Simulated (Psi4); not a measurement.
**HF/def2-SVP run of GeH3O2F (SMILES [OH][GeH]([OH])[F])**

What is the energy change on altering one bond length of GeH3O2F at HF/def2-SVP? 

The results are computed with Psi4 1.11.

2 further runs of the same task are left out: 2 set aside as unsound or not needed. Runs told in other sessions of the task aren't counted.

### 1 The system as given

GeH3O2F: 7 atoms, total charge 0, spin state singlet. As SMILES, `[OH][GeH]([OH])[F]`. Geometry: relaxed at PBE0-D4/def2-TZVP. This is one conformer, not always the lowest.

Bond lengths: O1–Ge2 1.758 Å, Ge2–O3 1.748 Å, Ge2–F4 1.736 Å, O1–H5 0.961 Å, Ge2–H6 1.522 Å, O3–H7 0.961 Å. Angles: O1–Ge2–O3 108.4°, O1–Ge2–F4 104.7°, O3–Ge2–F4 110.1°, O1–Ge2–H6 116.0°, O3–Ge2–H6 108.9°, F4–Ge2–H6 108.5°, Ge2–O1–H5 112.4°, Ge2–O3–H7 112.8°.

### 2 Energy and gradient at HF/def2-SVP

Contents of input.dat:

```
memory 2200 MB

molecule geom {
  0 1
  O
  Ge 1 1.758076
  O 2 1.747675 1 108.44394
  F 2 1.735697 3 110.10918 1 113.97581
  H 1 0.960852 2 112.39665 4 19.34784
  H 2 1.521643 4 108.50567 5 117.09271
  H 3 0.961242 2 112.75706 6 -164.09512
  symmetry c1
  no_reorient
  no_com
}

set basis def2-SVP
set reference rhf
set puream true
set e_convergence 1e-09
set d_convergence 1e-08
set scf_type pk

result, w = gradient("scf", return_wfn=True)
print_variables()
```

Started as:

```
$ psi4 -n 1 input.dat output.dat
```

output.dat:

```text
[...]
  Running in c1 symmetry.
[...]
  Nuclear repulsion =  327.327972022142717
[...]
  Multiplicity = 1
[...]
  Nalpha       = 30
  Nbeta        = 30
[...]
    Number of basis functions: 89
[...]
   @RHF iter   1: -2324.99475322943090   -3.79824e+00   2.29873e-02 DIIS/ADIIS
[...]
   @RHF iter  12: -2325.90257607165131   -6.36646e-12   6.68133e-09 DIIS
[...]
    Orbital Energies [Eh]
    ---------------------
    Doubly Occupied:
       1A   -405.267802     2A    -52.189813     3A    -46.292181
       4A    -46.291499     5A    -46.291150     6A    -26.263766
       7A    -20.572159     8A    -20.569331     9A     -7.254701
      10A     -5.235154    11A     -5.234042    12A     -5.232348
      13A     -1.723634    14A     -1.716766    15A     -1.709892
      16A     -1.706243    17A     -1.705278    18A     -1.518878
      19A     -1.331425    20A     -1.308728    21A     -0.783243
      22A     -0.696151    23A     -0.683656    24A     -0.648771
      25A     -0.639955    26A     -0.575132    27A     -0.565532
      28A     -0.534460    29A     -0.525217    30A     -0.502049
[...]
  @RHF Final Energy: -2325.90257607165131
   => Energetics <=
    Nuclear Repulsion Energy =            327.3279720221427169
    One-Electron Energy =               -3895.3231845073119075
    Two-Electron Energy =                1242.0926364135175390
    Total Energy =                      -2325.9025760716517652
[...]
 Multipole Moments:
 ------------------------------------------------------------------------------------
     Multipole            Electronic (a.u.)      Nuclear  (a.u.)        Total (a.u.)
 ------------------------------------------------------------------------------------
 L = 1.  Multiply by 2.5417464519 to convert [e a0] to [Debye]
 Dipole X            :          0.3029752           -0.2458677            0.0571075
 Dipole Y            :          2.4539236           -2.2701103            0.1838133
 Dipole Z            :          2.0450455           -2.5129331           -0.4678876
 Magnitude           :                                                    0.5059322
[...]
  -Total Gradient:
     Atom            X                  Y                   Z
    ------   -----------------  -----------------  -----------------
       1        0.013254495581    -0.013637461996    -0.006668596090
       2       -0.001460841239     0.002894646261    -0.002202481778
       3        0.012556902012    -0.000536102854     0.015623548918
       4       -0.008544558477     0.005169489023     0.003796168598
       5       -0.010500225829     0.011278759195    -0.002252566236
       6        0.004262879970     0.001247686561     0.002926044834
       7       -0.009568652016    -0.006417016178    -0.011222118234
[...]
```

Wall time 4.5 s (1 thread of AMD EPYC 9R45 (Zen 5), shared host); peak memory 0.32 GiB.

### 3 The distorted shape

Contents of fgeh3o2.dat:

```
memory 2.2 GB

molecule {
  0 1
  O      0.569370     2.146492    -0.603932
  Ge     0.814770     0.979392     0.687768
  O      2.440470     0.350192     0.562968
  F     -1.260300    -1.284500     0.113200
  H     -0.286930     2.047992    -1.028532
  H      0.590870     1.491992     2.102868
  H      2.726670     0.237492    -0.347732
  symmetry c1
}

set {
  basis def2-SVP
  puream true
  e_convergence 1e-09
  d_convergence 1e-08
  scf_type pk
}

energy_value, wavefunction = gradient("scf", return_wfn=True)
```

Started as:

```
$ psi4 -i fgeh3o2.dat -o fgeh3o2.out -n 1
```

fgeh3o2.out:

```text
[...]
  Running in c1 symmetry.
[...]
  Nuclear repulsion =  278.769474699816669
[...]
  Multiplicity = 1
[...]
  Nalpha       = 30
  Nbeta        = 30
[...]
    Number of basis functions: 89
[...]
   @RHF iter   1: -2324.72964705938784   -4.15981e+00   2.31212e-02 DIIS/ADIIS
[...]
   @RHF iter  15: -2325.69340416729892   -1.81899e-11   5.48777e-09 DIIS
[...]
    Orbital Energies [Eh]
    ---------------------
    Doubly Occupied:
       1A   -405.361272     2A    -52.283315     3A    -46.386854
       4A    -46.384021     5A    -46.383614     6A    -26.065328
       7A    -20.643255     8A    -20.637648     9A     -7.343799
      10A     -5.325318    11A     -5.320680    12A     -5.319106
      13A     -1.802738    14A     -1.800935    15A     -1.796317
      16A     -1.793293    17A     -1.791390    18A     -1.395593
      19A     -1.370637    20A     -1.275383    21A     -0.831704
      22A     -0.755590    23A     -0.675696    24A     -0.637709
      25A     -0.596969    26A     -0.587880    27A     -0.569819
      28A     -0.421192    29A     -0.420859    30A     -0.371662
[...]
  @RHF Final Energy: -2325.69340416729892
   => Energetics <=
    Nuclear Repulsion Energy =            278.7694746998166693
    One-Electron Energy =               -3796.2266059729522567
    Two-Electron Energy =                1191.7637271058365513
    Total Energy =                      -2325.6934041672989224
[...]
 Multipole Moments:
 ------------------------------------------------------------------------------------
     Multipole            Electronic (a.u.)      Nuclear  (a.u.)        Total (a.u.)
 ------------------------------------------------------------------------------------
 L = 1.  Multiply by 2.5417464519 to convert [e a0] to [Debye]
 Dipole X            :          0.1292586            1.5321723            1.6614310
 Dipole Y            :          1.5093263            0.9587532            2.4680795
 Dipole Z            :          2.9568245           -2.7638268            0.1929977
 Magnitude           :                                                    2.9814455
[...]
  -Total Gradient:
     Atom            X                  Y                   Z
    ------   -----------------  -----------------  -----------------
       1        0.020115170738     0.031787373149    -0.011046445721
       2       -0.007881556859     0.008022189982     0.011556102992
       3        0.026518562891    -0.001066137598     0.016681485343
       4       -0.039063361278    -0.044856013259    -0.009714596428
       5       -0.009407273138    -0.006582429084     0.000149552825
       6        0.010267120356     0.011342566357     0.005079193308
       7       -0.000548662721     0.001352450497    -0.012705292336
[...]
```

Wall time 3.9 s (1 thread of AMD EPYC 9R45 (Zen 5), shared host); peak memory 0.32 GiB.

### 4 Results

At HF/def2-SVP:

| quantity | value |
| --- | --- |
| first shape: total energy | -2325.90258 Eh |
| first shape: dipole moment | 1.29 D |
| first shape: HOMO energy | -13.66 eV |
| first shape: LUMO energy | 4.01 eV |
| first shape: HOMO–LUMO gap | 17.67 eV |
| first shape: largest force on an atom | 1.036 eV/Å |
| distorted shape: total energy | -2325.69340 Eh |
| distorted shape: dipole moment | 7.58 D |
| distorted shape: HOMO energy | -10.11 eV |
| distorted shape: LUMO energy | -1.10 eV |
| distorted shape: HOMO–LUMO gap | 9.02 eV |
| distorted shape: largest force on an atom | 3.099 eV/Å |
| energy change with the Ge2–F4 bond stretched from 1.736 to 3.124 Å | 5.692 eV |

One bond (distorted shape) is far stretched, which a spin-restricted single reference describes badly; a broken-symmetry solution may lie lower. With the Ge2–F4 bond stretched from 1.736 to 3.124 Å the energy rises by 5.69 eV (131 kcal/mol). The first shape isn't relaxed at this level, so the change isn't measured from a minimum. A restricted reference can't describe the breaking bond well at this length. The largest force (first shape) is 1.04 eV/Å: the shape isn't a stationary point for this species at this level.
